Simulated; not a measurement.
**InNH3 (SMILES [NH2][InH]): RPA@PBE0/def2-SVP (core potential)**

Aim: the vertical ionisation energy of InNH3 at RPA@PBE0/def2-SVP (core potential), from 2 runs. 

Program for the calculation: unnamed code.

41 further runs of the same task are left out: 41 set aside as unsound or not needed.

**1. The system as given**

InNH3 has 5 atoms, charge 0, and is taken as a doublet. As SMILES, `[NH2][InH]`. The shape is that of a PBE0-D4/def2-TZVP optimisation. This is one conformer, not always the lowest.

Bond lengths: N1–In2 2.036 Å, N1–H3 1.011 Å, N1–H4 1.009 Å, In2–H5 1.761 Å. Angles: N1–In2–H5 116.4°, In2–N1–H3 120.0°, In2–N1–H4 120.8°, H3–N1–H4 109.8°.

**2. A single-point energy at RPA@PBE0/def2-SVP (core potential)**

job.yaml

```yaml
basis:
  gaussian:
    orbitals: def2-SVP
crystal:
  periodic: [false, false, false]
  atoms:
    - symbol: "N"
      position_ang: [-0.299400, -0.736500, 0.264700]
    - symbol: In
      position_ang: [0.846600, 0.946400, 0.296000]
    - symbol: H
      position_ang: [-0.846800, -0.960800, -0.554700]
    - symbol: H
      position_ang: [0.017600, -1.585600, 0.707600]
    - symbol: H
      position_ang: [0.331900, 2.262600, -0.755100]
magnetization:
  spin_polarized: true
  initial_magnetization: 1
hamiltonian:
  xc: pbe0
correlation:
  method: rpa
  frozen_orbitals: {H: 0, In: 4, "N": 1}
accuracy: high
```

Run with:

```
$ dft run job.yaml --threads 1 --pin off --max-ram 3480MiB --events-out events.jsonl --progress --plain --runs-dir runs
```

The program printed:

```text
Warning: RAYON_NUM_THREADS=1 ignored (pool sized by the plan → 1); use --threads N
Functional definition: PBE0
  name "PBE0"
  parameter a = 0.25
  parameter kappa = 0.804
  parameter beta = 0.06672455060314922
  exchange = (1 - a)*pbe_x(kappa = kappa, mu = beta*pi^2/3) + a*exact_x
  correlation = pbe_c(beta = beta)
1332 factors; integrals over basis functions are off by at most 2.7e-9 eV
mean field evaluation 1: about -6701.3405 eV, gradient 4.0e1 eV
mean field evaluation 2: about -6701.4196 eV, gradient 4.0e1 eV
mean field evaluation 4: about -6707.4417 eV, gradient 1.2e1 eV
mean field evaluation 8: about -6708.5147 eV, gradient 5.3e-1 eV
mean field evaluation 16: about -6708.5179 eV, gradient 9.5e-4 eV
mean field evaluation 32: about -6693.2191 eV, gradient 1.3e1 eV
mean field -6708.51790284 eV, -246.5334857327 hartree, gradient 3.2e-8 eV, S^2 0.754044; 1 other end points of the search recorded, 0 dependent functions left out
5 core orbitals not correlated: weight in the atoms' cores, before any rotation towards them, 1.000 or more for the frozen orbitals, at most 0.000 for the correlated occupied ones
reference -6675.15526166 eV, -245.3074312832 hartree; 11, 10 occupied and 39, 40 virtual orbitals, 1332 factors
Total energy: -6685.78672993 eV, -245.6981305359 hartree
```

Wall time 9.6 s (1 thread of Arm Neoverse V1, shared host); peak memory 0.3 GiB.

**3. The singlet cation, same level**

in.yaml

```yaml
crystal:
  periodic: [false, false, false]
  atoms:
    - symbol: "N"
      position_ang: [-0.299400, -0.736500, 0.264700]
    - symbol: In
      position_ang: [0.846600, 0.946400, 0.296000]
    - symbol: H
      position_ang: [-0.846800, -0.960800, -0.554700]
    - symbol: H
      position_ang: [0.017600, -1.585600, 0.707600]
    - symbol: H
      position_ang: [0.331900, 2.262600, -0.755100]
basis:
  gaussian:
    orbitals: def2-SVP
total_charge: 1
hamiltonian:
  xc: {name: PBE0}
correlation:
  method: rpa
  frozen_orbitals: {H: 0, In: 4, "N": 1}
accuracy: high
```

Run with:

```
$ dft run in.yaml --threads 1 --pin off --max-ram 3480MiB --events-out events.jsonl --progress --plain --runs-dir runs
```

The program printed:

```text
Warning: RAYON_NUM_THREADS=1 ignored (pool sized by the plan → 1); use --threads N
Functional definition: PBE0
  name "PBE0"
  parameter a = 0.25
  parameter kappa = 0.804
  parameter beta = 0.06672455060314922
  exchange = (1 - a)*pbe_x(kappa = kappa, mu = beta*pi^2/3) + a*exact_x
  correlation = pbe_c(beta = beta)
1329 factors; integrals over basis functions are off by at most 3.4e-9 eV
mean field evaluation 1: about -6681.4650 eV, gradient 9.2e1 eV
mean field evaluation 2: about -6681.4623 eV, gradient 9.2e1 eV
mean field evaluation 4: about -6696.7100 eV, gradient 3.3e1 eV
mean field evaluation 8: about -6700.8089 eV, gradient 2.6e-1 eV
mean field evaluation 16: about -6700.8065 eV, gradient 4.1e-5 eV
mean field evaluation 32: about -6676.0431 eV, gradient 2.6e1 eV
mean field -6700.80654604 eV, -246.2500985970 hartree, gradient 7.8e-8 eV, S^2 0.000000; 0 other end points of the search recorded, 0 dependent functions left out
5 core orbitals not correlated: weight in the atoms' cores, before any rotation towards them, 1.000 or more for the frozen orbitals, at most 0.000 for the correlated occupied ones
reference -6667.74297510 eV, -245.0350347766 hartree; 10, 10 occupied and 40, 40 virtual orbitals, 1329 factors
Total energy: -6678.24727585 eV, -245.4210607087 hartree
```

Wall time 6 s (1 thread of Arm Neoverse V1, shared host); peak memory 0.26 GiB.

**4. Results**

Level: RPA@PBE0/def2-SVP (core potential), 5 core orbitals frozen.

| quantity | value |
| --- | --- |
| doublet InNH3: total energy | -245.69813 Eh |
| doublet InNH3: RPA correlation energy (valence) | -390.7 mEh |
| doublet InNH3: ⟨S²⟩ of the reference determinant | 0.754 |
| singlet cation: total energy | -245.42106 Eh |
| singlet cation: RPA correlation energy (valence) | -386.0 mEh |
| vertical ionisation energy (to the singlet cation) | 7.539 eV |

What this shows: The vertical ionisation energy comes to 7.54 eV (727 kJ/mol). Only the singlet of the ionised species was computed; a triplet could lie lower.
